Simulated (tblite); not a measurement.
# Si2H5OF (SMILES O[SiH](F)[SiH3]): GFN2-xTB

Aim: the vertical singlet–triplet gap of Si2H5OF at GFN2-xTB, from 2 runs. 

The results are computed with tblite 0.8.0.

15 further runs of the same task are left out: 15 set aside as unsound or not needed.

## Step 1: The structure to begin with

The species is Si2H5OF (9 atoms), meant as a singlet with charge 0. As SMILES, `O[SiH](F)[SiH3]`. Geometry: relaxed at PBE0-D4/def2-TZVP. This is one conformer, not always the lowest.

Bond lengths: O1–Si2 1.636 Å, Si2–F3 1.603 Å, Si2–Si4 2.339 Å, O1–H5 0.959 Å, Si2–H6 1.488 Å, Si4–H7 1.487 Å, Si4–H8 1.487 Å, Si4–H9 1.486 Å. Some angles: O1–Si2–F3 110.2°, O1–Si2–Si4 106.9°, F3–Si2–Si4 109.3°, O1–Si2–H6 110.6°, F3–Si2–H6 105.0°, Si4–Si2–H6 114.9°, Si2–O1–H5 118.9°, Si2–Si4–H7 109.6°, Si2–Si4–H8 109.5°, Si2–Si4–H9 110.3°.

## Step 2: Energy and gradient at GFN2-xTB

File calc.py:

```python
# GFN2-xTB energy and gradient with ASE
import json
import numpy as np
from ase import Atoms
from ase.units import Bohr
from tblite.ase import TBLite
from ase.units import kJ, mol as mol_
from ase.units import Debye

system = Atoms(["O", "Si", "F", "Si", "H", "H", "H", "H", "H"], positions=Bohr * np.array([
    [-0.741718, -1.154245, 3.341225],
    [-1.571307, -0.303490, 0.486982],
    [-3.355398, 2.142571, 0.603579],
    [2.144839, 0.701277, -1.685069],
    [-1.985157, -1.900309, 4.427628],
    [-3.145638, -2.296773, -0.719230],
    [1.509324, 1.626298, -4.261710],
    [3.744870, -1.597197, -1.915993],
    [3.567425, 2.693994, -0.309537],
]))
start = system.get_positions()

system.calc = TBLite(method="GFN2-xTB", charge=0, accuracy=0.1, spin_polarization=1.0)
print(f"Potential energy: {system.get_potential_energy() / (kJ / mol_):.6f} kJ/mol")
print(f"Dipole: {np.linalg.norm(system.get_dipole_moment()) / Debye:.4f} D")
for a, q in zip(system, system.get_charges()):
    print(f"{a.symbol}{a.index + 1} {q:+.4f}")
print("Forces (eV/angstrom):")
for a, F in zip(system, system.get_forces()):
    print(f"{a.symbol:<2} {F[0]:11.6f} {F[1]:11.6f} {F[2]:11.6f}")
json.dump(dict(energy=system.get_potential_energy(), forces=system.get_forces().tolist(), dipole=system.get_dipole_moment().tolist(), charges=system.get_charges().tolist(),
               symbols=system.get_chemical_symbols(), start=start.tolist(), final=system.positions.tolist()), open("results.json", "w"))
```

Started as:

```sh
$ python calc.py
```

Output:

```text
------------------------------------------------------------
  cycle        total energy    energy error   density error
------------------------------------------------------------
      1     -14.68827471479  -1.4765800E+01   2.1662489E-01
      2     -14.89910699156  -2.1083228E-01   9.6730747E-02
      3     -14.90533101864  -6.2240271E-03   4.8244145E-02
      4     -14.90576012387  -4.2910523E-04   2.8546155E-02
      5     -14.90934551773  -3.5853939E-03   9.8726123E-03
      6     -14.90936964208  -2.4124348E-05   3.6683807E-03
      7     -14.90937070339  -1.0613108E-06   1.0969199E-03
      8     -14.90937460305  -3.8996562E-06   7.2190438E-04
      9     -14.90937755765  -2.9546002E-06   1.4207222E-04
     10     -14.90937754837   9.2814858E-09   9.1077597E-05
     11     -14.90937757886  -3.0493512E-08   1.7081206E-05
     12     -14.90937757928  -4.2237858E-10   3.7866167E-06
     13     -14.90937757924   4.4797943E-11   3.5847353E-06
     14     -14.90937757930  -6.7501560E-11   6.9496027E-07
------------------------------------------------------------

 total:                                   0.017 sec
Potential energy: -39144.565449 kJ/mol
Dipole: 1.7371 D
O1 -0.4876
Si2 +0.5165
F3 -0.2890
Si4 +0.3862
H5 +0.3001
H6 -0.1019
H7 -0.1164
H8 -0.1135
H9 -0.0943
Forces (eV/angstrom):
O    -0.515460    0.058643   -0.404464
Si    0.972715   -0.675250   -0.530966
F    -0.329646    0.143165    0.172357
Si   -0.338374   -0.061576    0.364543
H     0.187484    0.118573    0.049256
H     0.053248    0.404510    0.350717
H     0.176231   -0.112338    0.322599
H    -0.146375    0.370785   -0.030409
H    -0.059823   -0.246512   -0.293633
```

Wall time 0.63 s (1 thread of Intel Xeon at 2.50GHz (Skylake/Cascade Lake), shared host).

## Step 3: The triplet

File xtb_job.py:

```python
import json
import numpy as np
from tblite.interface import Calculator

symbols = ["O", "Si", "F", "Si", "H", "H", "H", "H", "H"]
numbers = np.array([8, 14, 9, 14, 1, 1, 1, 1, 1])
positions = np.array([  # bohr
    [-0.741718, -1.154245, 3.341225],
    [-1.571307, -0.303490, 0.486982],
    [-3.355398, 2.142571, 0.603579],
    [2.144839, 0.701277, -1.685069],
    [-1.985157, -1.900309, 4.427628],
    [-3.145638, -2.296773, -0.719230],
    [1.509324, 1.626298, -4.261710],
    [3.744870, -1.597197, -1.915993],
    [3.567425, 2.693994, -0.309537],
])

tb = Calculator("GFN2-xTB", numbers, positions, charge=0, uhf=2)
tb.set("accuracy", 0.1)
tb.add("spin-polarization", 1.0)
result = tb.singlepoint()

print(f"Energy: {result.get('energy') * 2625.4996:.8f} kJ/mol")
eps = np.atleast_2d(result.get("orbital-energies")) * 27.211386
occ = np.atleast_2d(result.get("orbital-occupations"))
filled = occ.sum(axis=0) if eps.shape[0] == 1 else occ[0]
homo = np.nonzero(filled > 0.5)[0].max()
print("  MO   occupation   energy/eV")
for i in range(max(0, homo - 4), min(eps.shape[1], homo + 5)):
    print(f"{i + 1:4d} {filled[i]:10.4f} {eps[0, i]:12.4f}")
mu = result.get("dipole") * 2.541746
print(f"|mu|: {np.linalg.norm(mu):.4f} D, components " + " ".join(f"{c:.4f}" for c in mu))
q = result.get("charges")
g = result.get("gradient")
print("atom     charge      dE/dx        dE/dy        dE/dz   (Eh/bohr)")
for i, s in enumerate(symbols):
    print(f"{s:<2}{i + 1:<3} {q[i]:9.4f} {g[i, 0]:12.7f} {g[i, 1]:12.7f} {g[i, 2]:12.7f}")
print(f"gradient norm {np.linalg.norm(g):.6f} Eh/bohr")
out = {k: np.asarray(result.get(k)).tolist() for k in ("energy", "gradient", "charges", "dipole", "orbital-energies", "orbital-occupations")}
out.update(symbols=symbols, positions=(positions * 0.529177210903).tolist())
json.dump(out, open("results.json", "w"))
```

Started as:

```sh
$ python xtb_job.py
```

Output:

```text
------------------------------------------------------------
  cycle        total energy    energy error   density error
------------------------------------------------------------
      1     -14.52103198241  -1.4598558E+01   3.0969276E-01
      2     -14.68403028869  -1.6299831E-01   2.2038276E-01
      3     -14.59946833907   8.4561950E-02   2.1035532E-01
      4     -14.74594383950  -1.4647550E-01   8.8655391E-02
      5     -14.74851827810  -2.5744386E-03   3.2000060E-02
      6     -14.74903052767  -5.1224957E-04   1.7468221E-02
      7     -14.74962434533  -5.9381765E-04   6.3507270E-03
      8     -14.74963738746  -1.3042135E-05   3.0521060E-03
      9     -14.74963987858  -2.4911131E-06   1.6110727E-03
     10     -14.74963901747   8.6110320E-07   1.1955063E-03
     11     -14.74963924108  -2.2361097E-07   7.1244785E-04
     12     -14.74963951161  -2.7052359E-07   5.7654590E-04
     13     -14.74964052673  -1.0151194E-06   1.2634014E-04
     14     -14.74964054125  -1.4519777E-08   7.4330384E-05
     15     -14.74964054994  -8.6927958E-09   3.4826951E-05
     16     -14.74964055250  -2.5582292E-09   1.2437109E-05
     17     -14.74964055247   3.2539305E-11   1.2266835E-05
     18     -14.74964055299  -5.2673244E-10   9.7837432E-07
------------------------------------------------------------

 total:                                   0.025 sec
Energy: -38725.17537202 kJ/mol
  MO   occupation   energy/eV
  10     1.0000     -12.5549
  11     1.0000     -11.4419
  12     1.0000     -11.3631
  13     1.0000     -10.0563
  14     0.9994      -5.4465
  15     0.0006      -5.0623
  16     0.0000      -4.6466
  17     0.0000      -3.8716
  18     0.0000      -3.7592
|mu|: 2.0341 D, components -0.7658 -1.5998 0.9959
atom     charge      dE/dx        dE/dy        dE/dz   (Eh/bohr)
O 1     -0.4876    0.0052065   -0.0012836    0.0092094
Si2      0.4801   -0.0103631    0.0151294    0.0103186
F 3     -0.2850    0.0033378   -0.0021496    0.0021143
Si4      0.3208    0.0072991    0.0123986    0.0070404
H 5      0.2935   -0.0032042    0.0003610   -0.0004052
H 6     -0.0259    0.0035732   -0.0057555   -0.0092270
H 7     -0.1068    0.0046152   -0.0052839   -0.0089063
H 8     -0.1050    0.0034261   -0.0035778   -0.0100648
H 9     -0.0842   -0.0138905   -0.0098388   -0.0000793
gradient norm 0.038973 Eh/bohr
```

It took 0.44 s on 1 thread of Intel Xeon at 2.50GHz (Skylake/Cascade Lake), shared host.

## Step 4: Results

Level: GFN2-xTB.

| quantity | value |
| --- | --- |
| singlet: total energy | -14.90938 Eh |
| singlet: dipole moment | 1.74 D |
| singlet: largest force on an atom | 1.298 eV/Å |
| triplet: total energy | -14.74964 Eh |
| triplet: dipole moment | 2.03 D |
| triplet: HOMO energy (as the program lists it) | -5.45 eV |
| triplet: LUMO energy (as the program lists it) | -5.06 eV |
| triplet: largest force on an atom | 1.082 eV/Å |
| vertical energy of the triplet above the singlet | 4.347 eV |

What this shows: At this shape the triplet lies 4.35 eV (100 kcal/mol) above the singlet. The largest force (singlet) is 1.30 eV/Å: the shape isn't a stationary point for this species at this level.
